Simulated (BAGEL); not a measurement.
# One shape, several levels: singlet CH4GaO+

We compute a comparison of 4 runs (HF/STO-3G, B3LYP/aug-cc-pVDZ, PBE0/aug-cc-pVDZ, RI-MP2/aug-cc-pVDZ) of singlet CH4GaO+. 

Program for the calculation: BAGEL 1.2.2.

5 further runs of the same task are left out: 5 that didn't finish. Runs told in other sessions of the task aren't counted.

### Step 1. The molecule

CH4GaO+: 7 atoms, total charge +1, spin state singlet. SMILES of the parent species: `C[O][GaH]`. Geometry: relaxed at PBE0-D4/def2-TZVP. This is one conformer, not always the lowest. That shape belongs to the parent species and isn't relaxed for this state.

Bond lengths: C1–O2 1.401 Å, O2–Ga3 1.791 Å, C1–H4 1.097 Å, C1–H5 1.096 Å, C1–H6 1.096 Å, Ga3–H7 1.601 Å. Angles: C1–O2–Ga3 128.8°, O2–C1–H4 113.2°, O2–C1–H5 109.9°, O2–C1–H6 109.9°, O2–Ga3–H7 112.5°, H4–C1–H5 107.9°, H4–C1–H6 107.8°, H5–C1–H6 107.9°.

### Step 2. A single-point energy at HF/STO-3G (density fitting with qzvpp-jkfit) (run 1)

File hf.json:

```json
{ "bagel": [

{
  "title": "molecule",
  "basis": "sto-3g",
  "df_basis": "qzvpp-jkfit",
  "angstrom": "true",
  "geometry": [
    { "atom": "C", "xyz": [   -0.579900,    0.843500,   -0.069000 ] },
    { "atom": "O", "xyz": [    0.330900,   -0.104600,    0.414200 ] },
    { "atom": "Ga", "xyz": [    0.839900,   -1.651900,   -0.329800 ] },
    { "atom": "H", "xyz": [   -1.018700,    0.567700,   -1.036200 ] },
    { "atom": "H", "xyz": [   -0.081800,    1.811900,   -0.190000 ] },
    { "atom": "H", "xyz": [   -1.399300,    0.973100,    0.646800 ] },
    { "atom": "H", "xyz": [    1.908900,   -2.439800,    0.564100 ] }
  ]
},
{ "title": "hf", "charge": 1 },
{ "title": "print", "file": "orbitals.molden", "orbitals": "true" }

]}
```

Started as:

```
$ BAGEL_NUM_THREADS=1 BAGEL hf.json > hf.out
```

Output:

```text
* using 1 threads per process

  ===============================================================
  ===============================================================

  *** Geometry ***

  { "atom" : "C", "xyz" : [     -1.095852,      1.593984,     -0.130391 ] },
  { "atom" : "O", "xyz" : [      0.625310,     -0.197665,      0.782725 ] },
  { "atom" : "Ga", "xyz" : [      1.587181,     -3.121639,     -0.623232 ] },
  { "atom" : "H", "xyz" : [     -1.925064,      1.072798,     -1.958134 ] },
  { "atom" : "H", "xyz" : [     -0.154580,      3.423995,     -0.359048 ] },
  { "atom" : "H", "xyz" : [     -2.644294,      1.838892,      1.222275 ] },
  { "atom" : "H", "xyz" : [      3.607298,     -4.610554,      1.065995 ] },

  Number of auxiliary basis functions:      490

  Since a DF basis is specified, we compute 2- and 3-index integrals:
    o Being stored without compression. Storage requirement is 0.004 GB

  Number of basis functions:       32
  Number of electrons      :       49

    * METHOD: MOLECULE                             0.18

  *** RHF ***

  === Nuclear Repulsion ===
   168.8002455668

      * DIIS with orbital gradients will be used.

  === RHF iteration (sto-3g) ===
      0      -2014.06320690          0.02118156           0.02
      1      -2014.10842521          0.02197289           0.02
      2      -2014.20843244          0.00263721           0.02
      3      -2014.21086069          0.00088875           0.02
      4      -2014.21150653          0.00033476           0.02
      5      -2014.21164409          0.00021744           0.02
      6      -2014.21172201          0.00016093           0.02
      7      -2014.21178363          0.00011283           0.02
      8      -2014.21182876          0.00005809           0.02
      9      -2014.21183590          0.00003576           0.02
     10      -2014.21183890          0.00002366           0.02
     11      -2014.21184014          0.00001679           0.02
     12      -2014.21184074          0.00001280           0.02
     13      -2014.21184124          0.00000793           0.03
     14      -2014.21184144          0.00000426           0.02
     15      -2014.21184147          0.00000290           0.02
     16      -2014.21184148          0.00000236           0.02
     17      -2014.21184149          0.00000178           0.03
     18      -2014.21184150          0.00000113           0.02
     19      -2014.21184150          0.00000071           0.02
     20      -2014.21184150          0.00000054           0.02
     21      -2014.21184150          0.00000046           0.03
     22      -2014.21184150          0.00000035           0.02
     23      -2014.21184150          0.00000025           0.02
     24      -2014.21184150          0.00000017           0.02
     25      -2014.21184150          0.00000013           0.02
     26      -2014.21184150          0.00000010           0.02
     27      -2014.21184150          0.00000006           0.02
     28      -2014.21184150          0.00000003           0.02
     29      -2014.21184150          0.00000002           0.03
     30      -2014.21184150          0.00000002           0.02
     31      -2014.21184150          0.00000001           0.03
     32      -2014.21184150          0.00000001           0.03
     33      -2014.21184150          0.00000001           0.03
    * SCF iteration converged.

    * Permanent dipole moment:
           (    0.043607,     0.762854,     0.829442) a.u.

    * METHOD: HF                                   0.95

    * METHOD: PRINT                                0.00

  ===============================================================
```

Run time: 1.3 s. Hardware: 1 thread of Arm Neoverse V1, shared host.

### Step 3. A single-point energy at B3LYP/aug-cc-pVDZ (density fitting with qzvpp-jkfit) (run 2)

File job.json:

```json
{ "bagel" : [

{
  "title" : "molecule",
  "basis" : "aug-cc-pvdz.json",
  "df_basis" : "qzvpp-jkfit",
  "angstrom" : true,
  "geometry" : [
    { "atom" : "C", "xyz" : [   -0.579900,    0.843500,   -0.069000 ] },
    { "atom" : "O", "xyz" : [    0.330900,   -0.104600,    0.414200 ] },
    { "atom" : "Ga", "xyz" : [    0.839900,   -1.651900,   -0.329800 ] },
    { "atom" : "H", "xyz" : [   -1.018700,    0.567700,   -1.036200 ] },
    { "atom" : "H", "xyz" : [   -0.081800,    1.811900,   -0.190000 ] },
    { "atom" : "H", "xyz" : [   -1.399300,    0.973100,    0.646800 ] },
    { "atom" : "H", "xyz" : [    1.908900,   -2.439800,    0.564100 ] }
  ]
},
{ "title" : "ks", "xc_func" : "b3lyp", "charge" : 1 },
{ "title" : "print", "file" : "orbitals.molden", "orbitals" : true }

]}
```

The basis set aug-cc-pVDZ is read from a file made from the Basis Set Exchange's data (not shown).

Started as:

```
$ BAGEL_NUM_THREADS=1 BAGEL job.json > job.out
```

Output:

```text
* using 1 threads per process

  ===============================================================
  ===============================================================

  *** Geometry ***

  { "atom" : "C", "xyz" : [     -1.095852,      1.593984,     -0.130391 ] },
  { "atom" : "O", "xyz" : [      0.625310,     -0.197665,      0.782725 ] },
  { "atom" : "Ga", "xyz" : [      1.587181,     -3.121639,     -0.623232 ] },
  { "atom" : "H", "xyz" : [     -1.925064,      1.072798,     -1.958134 ] },
  { "atom" : "H", "xyz" : [     -0.154580,      3.423995,     -0.359048 ] },
  { "atom" : "H", "xyz" : [     -2.644294,      1.838892,      1.222275 ] },
  { "atom" : "H", "xyz" : [      3.607298,     -4.610554,      1.065995 ] },

  Number of auxiliary basis functions:      490

  Since a DF basis is specified, we compute 2- and 3-index integrals:
    o Being stored without compression. Storage requirement is 0.055 GB

  Number of basis functions:      118
  Number of electrons      :       49

    * METHOD: MOLECULE                             0.32

  *** Kohn-Sham DFT ***

    * Removing 11237 points whose weight is below 1.00e-10
    * Grid points: 93105

  === Nuclear Repulsion ===
   168.8002455668

       - DIIS with orbital gradients will be used.

  === KS iteration (b3lyp / aug-cc-pvdz.json) ===
      0      -2015.65982745          0.06415661           0.44
      1      -1905.06245072          0.19792090           0.42
      2      -1976.93210183          0.08715219           0.43
      3      -1922.71696849          0.23307185           0.45
      4      -1925.69022207          0.23473220           0.44
      5      -1925.73034047          0.23486819           0.43
      6      -1924.87515178          0.23445988           0.42
      7      -1937.53000136          0.39993519           0.42
      8      -2000.64386246          0.09108140           0.42
      9      -1939.39568763          0.16775223           0.43
     10      -2031.36425928          0.07820848           0.44
     11      -2036.42409553          0.06501419           0.44
     12      -2037.26265216          0.06488279           0.44
     13      -2036.88608271          0.06356963           0.46
     14      -2008.91971871          0.18899004           0.45
     15      -2024.78370967          0.14568958           0.45
     16      -2039.41988991          0.03359209           0.44
     17      -2040.24191590          0.00920420           0.44
     18      -2040.20630213          0.01040631           0.45
     19      -2040.28734233          0.00267756           0.44
     20      -2040.29155999          0.00064192           0.44
     21      -2040.29184963          0.00023427           0.45
     22      -2040.29188596          0.00006408           0.45
     23      -2040.29188886          0.00000854           0.43
     24      -2040.29188893          0.00000084           0.43
     25      -2040.29188893          0.00000050           0.43
     26      -2040.29188893          0.00000006           0.43
     27      -2040.29188893          0.00000002           0.46
     28      -2040.29188893          0.00000001           0.44
    * SCF iteration converged.

    * Permanent dipole moment:
           (    0.043132,     0.786337,     0.851877) a.u.

    * METHOD: KS                                  13.28

    * METHOD: PRINT                                0.04

  ===============================================================
```

Wall time 14 s (1 thread of Arm Neoverse V1, shared host); peak memory 0.52 GiB.

Run 3 isn't shown in full; the table further down has it.

### Step 4. A single-point energy at RI-MP2/aug-cc-pVDZ (density fitting with qzvpp-jkfit) (run 4)

File job.json:

```json
{ "bagel": [

{
  "title": "molecule",
  "basis": "aug-cc-pvdz.json",
  "df_basis": "qzvpp-jkfit",
  "angstrom": "true",
  "geometry": [
    { "atom": "C", "xyz": [      -0.579900,       0.843500,      -0.069000 ] },
    { "atom": "O", "xyz": [       0.330900,      -0.104600,       0.414200 ] },
    { "atom": "Ga", "xyz": [       0.839900,      -1.651900,      -0.329800 ] },
    { "atom": "H", "xyz": [      -1.018700,       0.567700,      -1.036200 ] },
    { "atom": "H", "xyz": [      -0.081800,       1.811900,      -0.190000 ] },
    { "atom": "H", "xyz": [      -1.399300,       0.973100,       0.646800 ] },
    { "atom": "H", "xyz": [       1.908900,      -2.439800,       0.564100 ] }
  ]
},

{
  "title": "hf",
  "charge": 1
},

{
  "title": "mp2",
  "charge": 1,
  "ncore": 11
}

]}
```

The basis set aug-cc-pVDZ is read from a file made from the Basis Set Exchange's data (not shown).

Started as:

```
$ BAGEL_NUM_THREADS=1 BAGEL job.json > job.out
```

Output:

```text
* using 1 threads per process

  ===============================================================
  ===============================================================

  *** Geometry ***

  { "atom" : "C", "xyz" : [     -1.095852,      1.593984,     -0.130391 ] },
  { "atom" : "O", "xyz" : [      0.625310,     -0.197665,      0.782725 ] },
  { "atom" : "Ga", "xyz" : [      1.587181,     -3.121639,     -0.623232 ] },
  { "atom" : "H", "xyz" : [     -1.925064,      1.072798,     -1.958134 ] },
  { "atom" : "H", "xyz" : [     -0.154580,      3.423995,     -0.359048 ] },
  { "atom" : "H", "xyz" : [     -2.644294,      1.838892,      1.222275 ] },
  { "atom" : "H", "xyz" : [      3.607298,     -4.610554,      1.065995 ] },

  Number of auxiliary basis functions:      490

  Since a DF basis is specified, we compute 2- and 3-index integrals:
    o Being stored without compression. Storage requirement is 0.055 GB

  Number of basis functions:      118
  Number of electrons      :       49

    * METHOD: MOLECULE                             0.32

  *** RHF ***

  === Nuclear Repulsion ===
   168.8002455668

      * DIIS with orbital gradients will be used.

  === RHF iteration (aug-cc-pvdz.json) ===
      0      -2037.65522238          0.01925753           0.11
      1      -2037.63436913          0.02587675           0.10
      2      -2037.96801807          0.00259364           0.10
      3      -2037.97280728          0.00093361           0.10
      4      -2037.97348762          0.00023871           0.10
      5      -2037.97356038          0.00007194           0.10
      6      -2037.97357084          0.00002872           0.11
      7      -2037.97357296          0.00000889           0.12
      8      -2037.97357319          0.00000464           0.12
      9      -2037.97357323          0.00000191           0.12
     10      -2037.97357324          0.00000088           0.11
     11      -2037.97357324          0.00000024           0.11
     12      -2037.97357324          0.00000007           0.11
     13      -2037.97357324          0.00000003           0.11
     14      -2037.97357324          0.00000001           0.10
     15      -2037.97357324          0.00000001           0.10
    * SCF iteration converged.

    * Permanent dipole moment:
           (   -0.013240,     1.254310,     1.230382) a.u.

    * METHOD: HF                                   1.98

  *** RHF ***

  === Nuclear Repulsion ===
   168.8002455668

      * DIIS with orbital gradients will be used.

  === RHF iteration (aug-cc-pvdz.json) ===
      0      -2037.97357324          0.00000000           0.10
    * SCF iteration converged.

    * Permanent dipole moment:
           (   -0.013240,     1.254310,     1.230382) a.u.

  === DF-MP2 calculation ===

    * freezing 11 orbitals
    * 3-index integral transformation done
    * assembly done

      MP2 correlation energy:   -0.4307266635      0.08

      MP2 total energy:       -2038.4042999082

    * METHOD: MP2                                  0.30

  ===============================================================
```

It took 2.7 s on 1 thread of Arm Neoverse V1, shared host; peak memory 0.17 GiB.

### Step 5. The series

| run | level | frozen core orbitals | energy (Eh) | HOMO energy (eV) | LUMO energy (eV) | HOMO–LUMO gap (eV) | wall time |
| --- | --- | --- | --- | --- | --- | --- | --- |
| 1 | HF/STO-3G (density fitting with qzvpp-jkfit) | – | -2014.211841 | -16.04 | -4.88 | 11.15 | 1.3 s |
| 2 | B3LYP/aug-cc-pVDZ (density fitting with qzvpp-jkfit) | – | -2040.291889 | -13.60 | -10.61 | 2.99 | 14 s |
| 3 | PBE0/aug-cc-pVDZ (density fitting with qzvpp-jkfit) | – | -2039.854027 | -13.75 | -10.29 | 3.46 | 13 s |
| 4 | RI-MP2/aug-cc-pVDZ (density fitting with qzvpp-jkfit) | 11 | -2038.404300 | – | – | – | 2.7 s |

### Step 6. Summary of results

```
                                           quantity           value
                                run 4: total energy  -2038.40430 Eh
run 4: correlation energy (11 core orbitals frozen)      -430.7 mEh
```

Over runs 1, 2, 3 the HOMO–LUMO gap runs from 2.99 eV (B3LYP/aug-cc-pVDZ) to 11.15 eV (HF/STO-3G). The two ends differ in method and basis. Totals of different functionals can't be ranked against each other. In run 1 the basis is minimal, so the values are rough. All runs together took 30 s, the longest 14 s.
